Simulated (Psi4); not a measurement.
# wB97M-V/6-31G(d) (spherical functions) run of CH6AlNO (SMILES [CH3][Al]([NH2])[OH]), part 2 of 2

Psi4 1.11.

## (3) The distorted shape at the same level

Input file ch6alno_ase.py:

```python
import numpy as np
from ase.calculators.psi4 import Psi4
from ase import Atoms

atoms = Atoms(['C', 'Al', 'N', 'O', 'H', 'H', 'H', 'H', 'H', 'H'], positions=[
    [-0.959111, 0.885407, 0.724389],
    [0.657289, -0.185793, 0.650389],
    [0.794689, -1.727393, 1.511089],
    [1.962989, 0.397507, -0.270111],
    [-1.627800, 1.276900, -1.085300],
    [-0.767511, 1.849607, 1.204189],
    [-1.760811, 0.391607, 1.278989],
    [0.057389, -2.124793, 2.070089],
    [1.598489, -2.332993, 1.523789],
    [2.802089, -0.047293, -0.365811],
])
calc = Psi4(atoms=atoms, method='wb97m-v', basis='6-31G*', memory='2200MB', num_threads=1, charge=0, multiplicity=1, label='calc')
calc.psi4.set_options({'puream': True, 'e_convergence': 1e-09, 'd_convergence': 1e-08, 'scf_type': 'pk', 'dft_radial_points': 99, 'dft_spherical_points': 590})
atoms.calc = calc

print(f'energy: {atoms.get_potential_energy():.6f} eV')
```

Run with:

```console
python ch6alno_ase.py
```

calc.dat:

```text
=> Loading Basis Set <=

    Name: 6-31G*
    Role: ORBITAL
    Keyword: BASIS

         ---------------------------------------------------------
                                   SCF
                              RKS Reference
                        1 Threads,   2098 MiB Core
         ---------------------------------------------------------

  ==> Geometry <==

    Molecular point group: c1
    Full point group: C1

    Geometry (in Angstrom), charge = 0, multiplicity = 1:

       Center              X                  Y                   Z               Mass
    ------------   -----------------  -----------------  -----------------  -----------------
         C           -1.612953156686     1.061524911653     0.088043040131    12.000000000000
         AL           0.003446843314    -0.009675088347     0.014043040131    26.981538530000
         N            0.140846843314    -1.551275088347     0.874743040131    14.003074004430
         O            1.309146843314     0.573624911653    -0.906456959869    15.994914619570
         H           -2.281642156686     1.453017911653    -1.721645959869     1.007825032230
         H           -1.421353156686     2.025724911653     0.567843040131     1.007825032230
         H           -2.414653156686     0.567724911653     0.642643040131     1.007825032230
         H           -0.596453156686    -1.948675088347     1.433743040131     1.007825032230
         H            0.944646843314    -2.156875088347     0.887443040131     1.007825032230
         H            2.148246843314     0.128824911653    -1.002156959869     1.007825032230

  Running in c1 symmetry.

  Rotational constants: A =      0.20243  B =      0.17392  C =      0.09683 [cm^-1]
  Rotational constants: A =   6068.73595  B =   5213.87465  C =   2903.03169 [MHz]
  Nuclear repulsion =  155.451656528048062

  Charge       = 0
  Multiplicity = 1
  Electrons    = 40
  Nalpha       = 20
  Nbeta        = 20

  ==> Algorithm <==

  SCF Algorithm Type is PK.
  DIIS enabled.
  MOM disabled.
  Fractional occupation disabled.
  Guess Type is SAD.
  Energy threshold   = 1.00e-09
  Density threshold  = 1.00e-08
  Integral threshold = 1.00e-12

  ==> Primary Basis <==

  Basis Set: 6-31G*
    Blend: 6-31G*
    Number of shells: 38
    Number of basis functions: 72
    Number of Cartesian functions: 76
    Spherical Harmonics?: true
    Max angular momentum: 2

  ==> DFT Potential <==

   => LibXC <=

    Version 7.1.2

   => Composite Functional: WB97M-V <=

    wB97M-V Hyb-GGA Exchange-Correlation Functional

    Deriv               =              1
    GGA                 =           TRUE
    Meta                =           TRUE

    Exchange Hybrid     =           TRUE
    MP2 Hybrid          =          FALSE

   => Exchange-Correlation Functionals <=

    1.0000   wB97M-V exchange-correlation functional

   => Exact (HF) Exchange <=

    0.8500            HF,LR [omega = 0.3000]
    0.1500               HF

   => LibXC Density Thresholds  <==

    XC_HYB_MGGA_XC_WB97M_V:  1.00E-13

   => VV10 Non-Local Parameters <=

    VV10 B              =     6.0000E+00
    VV10 C              =     1.0000E-02

   => Molecular Quadrature <=

    Radial Scheme          =       TREUTLER
    Pruning Scheme         =           NONE
    Nuclear Scheme         =       TREUTLER

    Blocking Scheme        =         OCTREE
    BS radius alpha        =              1
    Pruning alpha          =              1
    Radial Points          =             99
    Spherical Points       =            590
    Total Points           =         557197
    Total Blocks           =           3925
    Max Points             =            256
    Max Functions          =             71
    Weights Tolerance      =       1.00E-15

  ==> Integral Setup <==

  Using in-core PK algorithm.
   Calculation information:
      Number of atoms:                  10
      Number of AO shells:              38
      Number of primitives:             96
      Number of atomic orbitals:        76
      Number of basis functions:        72

      Integral cutoff                 1.00e-12
      Number of threads:                 1

  Performing in-core PK
  Using 10363518 doubles for integral storage.
  We computed 246278 shell quartets total.
  Whereas there are 274911 unique shell quartets.

  Computing range-separated integrals for PK
  We computed 246278 wK shell quartets total.
  Whereas there are 274911 wK unique shell quartets.

  ==> DiskJK: Disk-Based J/K Matrices <==

    J tasked:                  Yes
    K tasked:                  Yes
    wK tasked:                 Yes
    Omega:               3.000E-01
    Memory [MiB]:              205
    Schwarz Cutoff:          1E-12

  Cached 50.0% of DFT collocation blocks in 1.071 [GiB].

  Minimum eigenvalue in the overlap matrix is 2.1867426545E-02.
  Reciprocal condition number of the overlap matrix is 4.9885595887E-03.
    Using symmetric orthogonalization.

  ==> Pre-Iterations <==

  SCF Guess: Superposition of Atomic Densities via on-the-fly atomic UHF (no occupation information).

   -------------------------
    Irrep   Nso     Nmo
   -------------------------
     A         72      72
   -------------------------
    Total      72      72
   -------------------------

  ==> Iterations <==

                        Total Energy        Delta E     RMS |[F,P]|

   @RKS iter SAD:  -412.62907596017794   -4.12629e+02   0.00000e+00
   @RKS iter   1:  -413.47974532922893   -8.50669e-01   1.38477e-02 ADIIS/DIIS
   @RKS iter   2:  -413.50057905714834   -2.08337e-02   1.39609e-02 ADIIS/DIIS
   @RKS iter   3:  -413.96968872853375   -4.69110e-01   6.63753e-04 ADIIS/DIIS
   @RKS iter   4:  -413.97067764145402   -9.88913e-04   4.97656e-04 ADIIS/DIIS
   @RKS iter   5:  -413.97121613359622   -5.38492e-04   1.14551e-04 ADIIS/DIIS
   @RKS iter   6:  -413.97125925024324   -4.31166e-05   1.66927e-05 DIIS
   @RKS iter   7:  -413.97126133940952   -2.08917e-06   3.59944e-06 DIIS
   @RKS iter   8:  -413.97126148587779   -1.46468e-07   1.64308e-06 DIIS
   @RKS iter   9:  -413.97126150529408   -1.94163e-08   8.75242e-07 DIIS
   @RKS iter  10:  -413.97126150983900   -4.54492e-09   1.99850e-07 DIIS
   @RKS iter  11:  -413.97126151028868   -4.49688e-10   4.95108e-08 DIIS
   @RKS iter  12:  -413.97126151032131   -3.26281e-11   1.20647e-08 DIIS
   @RKS iter  13:  -413.97126151032330   -1.98952e-12   3.04996e-09 DIIS
  Energy and wave function converged.

  ==> Post-Iterations <==

   Electrons on quadrature grid:
      Ntotal   =   39.9999999440 ; deviation = -5.600e-08

    Orbital Energies [Eh]
    ---------------------

    Doubly Occupied:

       1A    -56.276770     2A    -19.312342     3A    -14.477457
       4A    -10.368062     5A     -4.263862     6A     -2.780230
       7A     -2.775748     8A     -2.773950     9A     -1.078598
      10A     -0.939259    11A     -0.768005    12A     -0.591754
      13A     -0.574403    14A     -0.517604    15A     -0.494206
      16A     -0.418065    17A     -0.413328    18A     -0.405354
      19A     -0.354893    20A     -0.344241

    Virtual:

      21A      0.019122    22A      0.082958    23A      0.103659
      24A      0.133212    25A      0.154945    26A      0.220700
      27A      0.236643    28A      0.249097    29A      0.257447
      30A      0.282394    31A      0.304423    32A      0.332940
      33A      0.437631    34A      0.462591    35A      0.587706
      36A      0.632185    37A      0.652436    38A      0.769378
      39A      0.791372    40A      0.811203    41A      0.822991
      42A      0.879741    43A      0.893219    44A      0.951243
      45A      0.967500    46A      0.981754    47A      1.018799
      48A      1.050248    49A      1.062328    50A      1.090126
      51A      1.113777    52A      1.115231    53A      1.129552
      54A      1.285645    55A      1.311905    56A      1.400675
      57A      1.622310    58A      1.790264    59A      1.834331
      60A      1.868164    61A      1.878614    62A      1.993820
      63A      2.009198    64A      2.038790    65A      2.089063
      66A      2.219868    67A      2.283404    68A      2.327782
      69A      2.418189    70A      2.505688    71A      2.625932
      72A      2.666960

    Final Occupation by Irrep:
              A
    DOCC [    20 ]
    NA   [    20 ]
    NB   [    20 ]

  @RKS Final Energy:  -413.97126151032330

   => Energetics <=

    Nuclear Repulsion Energy =            155.4516565280480620
    One-Electron Energy =                -879.9730593111428334
    Two-Electron Energy =                 340.8604004008618062
    DFT Exchange-Correlation Energy =     -30.4734777954951213
    Empirical Dispersion Energy =           0.0000000000000000
    VV10 Nonlocal Energy =                  0.1632186674047789
    Total Energy =                       -413.9712615103233020

Computation Completed

Properties will be evaluated at   0.000000,   0.000000,   0.000000 [a0]

Properties computed using the SCF density matrix

 Multipole Moments:

 ------------------------------------------------------------------------------------
     Multipole            Electronic (a.u.)      Nuclear  (a.u.)        Total (a.u.)
 ------------------------------------------------------------------------------------

 L = 1.  Multiply by 2.5417464519 to convert [e a0] to [Debye]
 Dipole X            :          3.7080796           -3.3920872            0.3159924
 Dipole Y            :         -0.8851295            0.0816163           -0.8035133
 Dipole Z            :         -0.0274568            0.7374327            0.7099760
 Magnitude           :                                                    1.1178330

 ------------------------------------------------------------------------------------

	total time  =        154 seconds =       2.57 minutes
```

The script printed:

```text
energy: -11264.731800 eV
```

It took 2.6 min on 1 thread of Intel Xeon 6975P-C (Granite Rapids), shared host; peak memory 1.4 GiB.

## (4) Outcome

The summary covers parts 1 to 2.

Level: wB97M-V/6-31G* (spherical functions).

| quantity | value |
| --- | --- |
| first shape: total energy | -414.10087 Eh |
| first shape: dipole moment | 2.06 D |
| first shape: HOMO energy | -9.30 eV |
| first shape: LUMO energy | 2.21 eV |
| first shape: HOMO–LUMO gap | 11.51 eV |
| distorted shape: total energy | -413.97126 Eh |
| distorted shape: dipole moment | 2.84 D |
| distorted shape: HOMO energy | -9.37 eV |
| distorted shape: LUMO energy | 0.52 eV |
| distorted shape: HOMO–LUMO gap | 9.89 eV |
| energy change with the C1–H5 bond stretched from 1.094 to 1.969 Å | 3.527 eV |

**Reading.** With the C1–H5 bond stretched from 1.094 to 1.969 Å the energy rises by 3.53 eV (340 kJ/mol). The first shape isn't relaxed at this level, so the change isn't measured from a minimum.
